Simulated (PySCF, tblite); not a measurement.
# C₄H₉BrF₂Si: geometry, infrared bands and NMR shifts

Wanted: the infrared bands and NMR shifts of C₄H₉BrF₂Si (`CC[Si@H](Br)CC(F)F`), by calculation.

Computed with tblite 0.8.0 and PySCF 2.14.0, with density-fitted response routines of our own, on a single molecule in the gas phase. Atoms count from 0, in the outputs and in this text.

### 1 The starting structure

17 atoms, charge 0, multiplicity 1; geometry from: force field or distance geometry start.

Bonds of the start (Å): C0–C1 1.52, C1–Si2 1.88, Si2–Br3 2.22, Si2–C4 1.86, C4–C5 1.51, C5–F6 1.36, C5–F7 1.35, C0–H8 1.10, C0–H9 1.09, C0–H10 1.10, C1–H11 1.09, C1–H12 1.08, Si2–H13 1.49, C4–H14 1.09, C4–H15 1.09, C5–H16 1.10.

### 2 Optimising the geometry with GFN2-xTB

What the job is given:

```
{"job": {"kind": "relax", "xc": "GFN2-xTB", "basis": "xTB"}, "charge": 0, "multiplicity": 1}
C     -2.040200     0.657800     0.249400
C     -1.084500     0.639500    -0.934400
Si     0.159000    -0.777000    -0.954200
Br    -0.972200    -2.671200    -1.237400
C      1.146200    -0.925400     0.614800
C      1.973600     0.294800     0.934800
F      2.826000     0.589100    -0.081900
F      1.188500     1.381000     1.121300
H     -2.705600     1.526400     0.173200
H     -1.523400     0.727300     1.211000
H     -2.679700    -0.238000     0.273100
H     -0.525000     1.575200    -0.930900
H     -1.664200     0.616200    -1.845000
H      1.050800    -0.630600    -2.133900
H      0.463900    -1.116500     1.444100
H      1.811500    -1.786300     0.521100
H      2.568100     0.149800     1.850600
```

Run with:

```sh
$ OMP_NUM_THREADS=1 python probes_run.py task.json out
```

The driver reads the jobs from task.json and runs them one after another.

Log:

```text
step      E/eV     max force
  0    -774.98725    1.448
  1    -775.02637    0.589
  2    -775.03960    0.228
  3    -775.04567    0.273
  4    -775.05204    0.196
  5    -775.05530    0.152
  6    -775.05899    0.164
  7    -775.06245    0.195
  8    -775.06503    0.189
  9    -775.06646    0.117
 10    -775.06728    0.097
 11    -775.06804    0.118
 12    -775.06890    0.100
 13    -775.06956    0.056
 14    -775.06998    0.051
 15    -775.07030    0.059
 16    -775.07063    0.066
 17    -775.07100    0.054
 18    -775.07136    0.041
 19    -775.07164    0.038
 20    -775.07184    0.037
 21    -775.07201    0.031
 22    -775.07220    0.032
 23    -775.07241    0.037
 24    -775.07261    0.033
 25    -775.07279    0.028
 26    -775.07295    0.030
 27    -775.07311    0.035
 28    -775.07326    0.035
 29    -775.07340    0.026
 30    -775.07351    0.025
 31    -775.07363    0.031
 32    -775.07376    0.033
 33    -775.07389    0.030
 34    -775.07401    0.024
 35    -775.07412    0.026
 36    -775.07420    0.021
 37    -775.07426    0.018
 38    -775.07430    0.017
 39    -775.07434    0.019
 40    -775.07439    0.021
 41    -775.07442    0.012
 42    -775.07443    0.010
```

Hardware: 1 thread of Arm Neoverse N1, shared host.

Step by step: (not every step is listed)

```
step  energy from step 0 (eV)  largest force (eV/Å)
   0                   0.0000                1.4484
   1                  -0.0391                0.5891
   2                  -0.0523                0.2282
   3                  -0.0584                0.2734
   4                  -0.0648                0.1962
   5                  -0.0680                0.1515
   6                  -0.0717                0.1641
   7                  -0.0752                0.1951
   8                  -0.0778                0.1889
  10                  -0.0800                0.0966
  12                  -0.0816                0.0996
  14                  -0.0827                0.0508
  16                  -0.0834                0.0660
  18                  -0.0841                0.0415
  20                  -0.0846                0.0372
  22                  -0.0849                0.0320
  24                  -0.0854                0.0325
  26                  -0.0857                0.0299
  28                  -0.0860                0.0351
  30                  -0.0863                0.0251
  32                  -0.0865                0.0328
  34                  -0.0868                0.0236
  36                  -0.0870                0.0214
  37                  -0.0870                0.0180
  38                  -0.0870                0.0166
  39                  -0.0871                0.0189
  40                  -0.0871                0.0207
  41                  -0.0872                0.0118
  42                  -0.0872                0.0103
```

Distances of close pairs at the start and the end, largest changes first:

```
   bond  before (Å)  after (Å)  change (Å)
 Si2–C4       1.860      1.911      +0.051
Si2–H13       1.486      1.457      -0.029
 C1–H12       1.080      1.092      +0.013
 C1–Si2       1.885      1.897      +0.012
 C0–H10       1.101      1.089      -0.012
Si2–Br3       2.224      2.234      +0.010
  C0–H8       1.097      1.088      -0.009
  C0–C1       1.522      1.529      +0.008
```

The end geometry stands in the next job.

### 3 Harmonic vibrations with GFN2-xTB

What the job is given:

```
{"job": {"kind": "ir", "xc": "GFN2-xTB", "basis": "xTB"}, "charge": 0, "multiplicity": 1}
C     -2.043178     0.638412     0.241821
C     -1.089533     0.702190    -0.951782
Si     0.164804    -0.720764    -0.996206
Br    -0.983282    -2.627730    -1.190305
C      1.129332    -0.944152     0.637999
C      1.977171     0.264005     0.943489
F      2.780689     0.568741    -0.109457
F      1.204993     1.363895     1.140108
H     -2.774305     1.441679     0.182587
H     -1.499019     0.752162     1.176849
H     -2.582230    -0.307395     0.263534
H     -0.561588     1.656420    -0.935817
H     -1.671415     0.682426    -1.876068
H      1.074812    -0.693343    -2.133610
H      0.457366    -1.108329     1.480706
H      1.786935    -1.811017     0.572193
H      2.621450     0.154833     1.829791
```

Log:

```text
mode    cm-1     km/mol
  1      26.0      6.87
  2      59.2      0.14
  3      75.9      1.33
  4      99.9     11.63
  5     126.2      3.31
  6     139.1      7.12
  7     155.2     11.06
  8     245.3      1.35
  9     326.1     21.26
 10     345.0      0.53
 11     400.6     33.99
 12     463.1      5.11
 13     593.4     11.38
 14     612.1     76.64
 15     648.5    140.47
 16     687.4     26.46
 17     750.7    152.19
 18     758.1     62.83
 19     785.7    111.15
 20     945.0     58.92
 21     969.7    188.38
 22     984.8     25.91
 23    1023.8      6.48
 24    1067.9     17.93
 25    1117.6     78.26
 26    1150.6     28.91
 27    1232.6      1.50
 28    1244.0    159.38
 29    1279.4     18.50
 30    1286.8      4.41
 31    1299.4     10.45
 32    1423.3      3.34
 33    1442.2      4.45
 34    1468.8      4.63
 35    1500.4      4.15
 36    1513.7      3.96
 37    2323.6    239.85
 38    2894.5     51.76
 39    2965.2     35.79
 40    2988.2      9.97
 41    2992.1     10.95
 42    3000.2     18.10
 43    3022.9     41.56
 44    3031.1     30.06
 45    3040.0     18.04
```

The strongest bands and the atoms that carry them (share of the mass-weighted mode):

```
cm⁻¹  km/mol                                  atoms
 612    76.6                               H13 82 %
 648   140.5                               H13 67 %
 751   152.2  H11 23 %, H12 19 %, C1 15 %, H13 11 %
 786   111.2  C4 26 %, H15 20 %, Si2 16 %, H14 14 %
 970   188.4   C5 40 %, F7 18 %, H15 16 %, H14 12 %
1118    78.3             C5 43 %, H16 21 %, F6 10 %
1244   159.4   C4 29 %, C5 22 %, H15 20 %, H16 14 %
2324   239.8                               H13 97 %
```

### 4 Nuclear shieldings: PBE0/pcSseg-1

Same as in step 3 but for these lines:

```diff
@@ -1,2 +1,2 @@
-{"job": {"kind": "ir", "xc": "GFN2-xTB", "basis": "xTB"}, "charge": 0, "multiplicity": 1}
+{"job": {"kind": "nmr", "xc": "PBE0", "basis": "pcSseg-1"}, "charge": 0, "multiplicity": 1}
 C     -2.043178     0.638412     0.241821
```

Level: GIAO PBE0/pcSseg-1 NMR shielding, non-relativistic, gas phase.

Log:

```text
coarse grid: 67312 points
cycle   1  E = -3220.0200749267  dE = -4.583e-01  |g| = 9.951e-01  |ddm| = 3.671e+00
cycle   2  E = -3219.9589146397  dE =  6.116e-02  |g| = 1.044e+00  |ddm| = 1.060e+00
cycle   3  E = -3220.1251050847  dE = -1.662e-01  |g| = 1.992e-01  |ddm| = 6.835e-01
cycle   4  E = -3220.1304256513  dE = -5.321e-03  |g| = 4.829e-02  |ddm| = 1.209e-01
cycle   5  E = -3220.1308219613  dE = -3.963e-04  |g| = 1.074e-02  |ddm| = 4.123e-02
cycle   6  E = -3220.1308487453  dE = -2.678e-05  |g| = 1.648e-03  |ddm| = 9.947e-03
cycle   7  E = -3220.1308492466  dE = -5.013e-07  |g| = 6.172e-04  |ddm| = 2.335e-03
final grid: 141392 points
cycle   8  E = -3220.1307822891  dE = -4.482e-08  |g| = 7.080e-04  |ddm| = 2.295e-03
cycle   9  E = -3220.1307822211  dE =  6.797e-08  |g| = 8.646e-04  |ddm| = 1.820e-03
cycle  10  E = -3220.1307824329  dE = -2.118e-07  |g| = 6.218e-05  |ddm| = 1.014e-03
cycle  11  E = -3220.1307824336  dE = -6.530e-10  |g| = 4.633e-06  |ddm| = 5.934e-05
converged SCF energy = -3220.1307824336

GIAO shielding tensors (ppm)
atom      isotropic    diamagn.    paramagn.     s11        s22        s33       span
  0 C      179.264     247.513     -68.249    173.282    176.658    187.852     14.570
  1 C      172.375     252.949     -80.574    165.896    173.783    177.446     11.550
  2 Si     334.127     878.234    -544.108    283.677    351.152    367.551     83.874
  3 Br    2752.557    3125.707    -373.150   2576.151   2772.264   2909.257    333.105
  4 C      157.809     256.597     -98.787    137.675    142.050    193.703     56.028
  5 C       64.847     236.841    -171.993     44.132     68.809     81.600     37.467
  6 F      293.481     475.073    -181.593    192.500    327.566    360.376    167.876
  7 F      299.092     477.959    -178.867    195.295    332.114    369.866    174.571
  8 H       30.386      28.583       1.803     25.106     27.203     38.848     13.742
  9 H       30.674      31.689      -1.015     25.496     30.363     36.161     10.666
 10 H       30.345      30.113       0.232     24.388     31.460     35.187     10.799
 11 H       30.447      31.996      -1.549     26.844     27.700     36.798      9.953
 12 H       30.649      30.021       0.628     26.518     28.163     37.268     10.750
 13 H       26.026      28.285      -2.259     21.452     24.980     31.645     10.193
 14 H       30.001      32.612      -2.611     27.210     29.594     33.200      5.990
 15 H       30.000      29.886       0.114     25.302     29.921     34.776      9.474
 16 H       25.300      26.325      -1.025     22.686     22.927     30.288      7.603
```

It took 93 s on 1 thread of Arm Neoverse N1, shared host; peak memory 1 GiB.

Shifts follow as δ = σ(reference) − σ, with reference shieldings (ppm) from runs at the same level and on the same kind of geometry: ¹H TMS 31.72, ¹³C TMS 186.9, ²⁹Si TMS 349.2, ¹⁹F CFCl3 170.9, ⁷⁹Br HBr 2622. The references are single molecules in the gas phase, so shifts against H2O, NH3, PH3, H3PO4 or CFCl3 are not on the usual liquid scales and can be off by tens of ppm. Atoms listed in one row are averaged.

```
      atoms                              environment  σ (ppm)  δ (ppm)  δ scaled to CDCl3
         C5                     sp3 CH bonded to 2 F     64.8    122.1              117.2
         C4                     sp3 CH2 bonded to Si    157.8     29.1               26.5
         C1                     sp3 CH2 bonded to Si    172.4     14.6               12.3
         C0                            methyl carbon    179.3      7.7                5.6
        H16      hydrogen on an sp3 CH bonded to 2 F    25.30     6.42               6.15
        H13  hydrogen on a silicon bonded to 2 C, Br    26.03     5.69                  –
        H15      hydrogen on an sp3 CH2 bonded to Si    30.00     1.72               1.72
        H14      hydrogen on an sp3 CH2 bonded to Si    30.00     1.72               1.72
        H11      hydrogen on an sp3 CH2 bonded to Si    30.45     1.27               1.30
H8, H9, H10              hydrogen on a methyl carbon    30.47     1.25               1.28
        H12      hydrogen on an sp3 CH2 bonded to Si    30.65     1.07               1.11
        Si2             silicon bonded to 2 C, Br, H    334.1     15.0                  –
        Br3                     bromine bonded to Si     2753     -131                  –
         F6                  fluorine of a CF2 group    293.5   -122.5                  –
         F7                  fluorine of a CF2 group    299.1   -128.1                  –
```

The scaled column applies a straight-line fit of computed shieldings to shifts measured in CDCl3, with any fitted terms for Cl, Br or S neighbours, and one for carbons that bear F (root-mean-square error 0.16 ppm for H, 1.9 ppm for C).

The run also stored atomic charges by several schemes (e):

```
atoms  Mulliken    IAO  Hirshfeld  ESP fit
   C0     -0.29  -0.41      -0.12    -0.26
   C1     -0.57  -0.54      -0.16    -0.06
  Si2      0.89   0.87       0.35     0.15
  Br3     -0.40  -0.29      -0.13    -0.16
   C4     -0.58  -0.58      -0.18    -0.35
   C5      0.48   0.45       0.15     0.49
   F6     -0.30  -0.31      -0.10    -0.23
   F7     -0.30  -0.31      -0.09    -0.23
```

Mayer bond orders: C0–C1 1.05, C1–Si2 0.93, Si2–Br3 0.88, Si2–C4 0.86, C4–C5 1.04, C5–F6 0.93, C5–F7 0.94.

Orbitals, density, ELF and potential are computed afterwards from the orbital file.

Frontier orbitals at PBE0/pcSseg-1, with the share of their density that lies nearest to each atom:

```
orbital  energy (eV)                       lies on
   HOMO        -8.14             Br3 66 %; C1 10 %
   LUMO         0.36  Si2 31 %; Br3 22 %; H13 12 %
```

ELF in a plane through or near 5 of the atoms.

Ten even steps from '0' (0.00) to '9' (1.00):
```
0000000000000000000000000000
0000000000000000000000000000
0000000000000000000000000000
0000000000000000000000000000
0000000000000000000000000000
0000001000221000320001000000
0000399500353005993269820000
0001999951121009997699960000
0000899964200005882178730000
0000123367753100244674100000
0000000364837420026885100000
0000017999578422100121000000
0000029999544456421000000000
0000003773003776676520000000
0000000000015743268741000000
0000000000036853278740000000
0000000000046888887520000000
0000000000014667654200000000
0000000000000122210000000000
0000000000000000000000000000
```
The map spans 11.1 Å across and 10.8 Å up, centred on the molecule. Atoms in the plane (x, y in Å): C0 (2.0, 0.7), C4 (-1.4, -0.4), H9 (1.2, 1.3), H15 (-2.2, -1.1), H16 (-2.9, 1.2).

log10 of the density (e/Å³) in the same plane.

Values, 10 rows by 14 columns:
```
-4.0 -4.0 -4.0 -4.0 -4.0 -4.0 -4.0 -4.0 -4.0 -4.0 -4.0 -4.0 -4.0 -4.0
-4.0 -4.0 -4.0 -4.0 -4.0 -4.0 -4.0 -4.0 -4.0 -4.0 -4.0 -4.0 -4.0 -4.0
-4.0 -4.0 -3.6 -3.1 -2.8 -2.2 -2.5 -3.2 -2.8 -2.7 -2.8 -3.2 -4.0 -4.0
-4.0 -3.3 -2.1 -1.2 -1.3 -0.9 -1.1 -1.8 -0.9 -1.0 -1.0 -1.6 -2.9 -4.0
-4.0 -3.0 -1.6 -0.3 -0.2 -0.5 -1.2 -1.5 -0.2  0.6  0.0 -1.0 -2.5 -3.8
-4.0 -3.8 -2.6 -1.4 -0.1  1.5 -0.2 -0.9 -1.0 -0.4 -0.5 -1.8 -3.1 -4.0
-4.0 -4.0 -3.0 -1.4 -0.3 -0.5 -0.6 -0.5 -0.6 -1.3 -2.0 -3.0 -4.0 -4.0
-4.0 -4.0 -4.0 -3.0 -2.4 -1.9 -0.8  0.2  0.7 -0.5 -1.6 -3.1 -4.0 -4.0
-4.0 -4.0 -4.0 -4.0 -3.6 -2.3 -1.2 -0.4 -0.2 -1.0 -1.9 -3.5 -4.0 -4.0
-4.0 -4.0 -4.0 -4.0 -4.0 -3.7 -2.5 -2.0 -1.9 -2.4 -3.2 -4.0 -4.0 -4.0
```
The map spans 11.1 Å across and 10.8 Å up, centred on the molecule. Atoms in the plane (x, y in Å): C0 (2.0, 0.7), C4 (-1.4, -0.4), H9 (1.2, 1.3), H15 (-2.2, -1.1), H16 (-2.9, 1.2).

On the surface of density 0.002 e/bohr³ the electrostatic potential runs from -0.67 V near F6 to 1.31 V near H16.

### 5 What came out

| quantity | value |
| --- | --- |
| strongest single infrared mode (GFN2-xTB) | 2324 cm⁻¹, 240 km/mol |
| zero-point energy (GFN2-xTB) | 77.9 kcal/mol |
| ¹³C shifts against TMS (PBE0/pcSseg-1) | 122.1, 29.1, 14.6, 7.7 ppm |
| ¹H shifts against TMS (PBE0/pcSseg-1, means over atoms taken as alike) | 6.42, 5.69, 1.72, 1.72, 1.27, 1.25, 1.07 ppm |
| ²⁹Si shifts against TMS (PBE0/pcSseg-1) | 15.0 ppm |
| ⁷⁹Br shifts against HBr (PBE0/pcSseg-1) | -131 ppm |
| ¹⁹F shifts against CFCl3 (PBE0/pcSseg-1) | -122.5, -128.1 ppm |
| surface potential, least and greatest | -0.67 V and 1.31 V |

Relaxing lowered the energy by 0.087 eV in 42 steps; the close pair that moved most is Si2–C4, from 1.860 to 1.911 Å. No mode is imaginary among the 45: a minimum at this level. The strongest single mode, at 2324 cm⁻¹, moves mainly H13. GFN2-xTB is a fitted tight-binding method: band positions and strengths are rough. Its intensities can rank the bands wrongly. H16 (hydrogen on an sp3 CH bonded to 2 F) lies farthest downfield among hydrogen, at 6.42 ppm; its carbon carries F, an electronegative neighbour. At PBE0/pcSseg-1: Shielding is most anisotropic at Br3 (span 333 ppm, paramagnetic term -373 ppm). Spin-orbit coupling is left out, which matters for shieldings and couplings at and beside the heavy atoms.
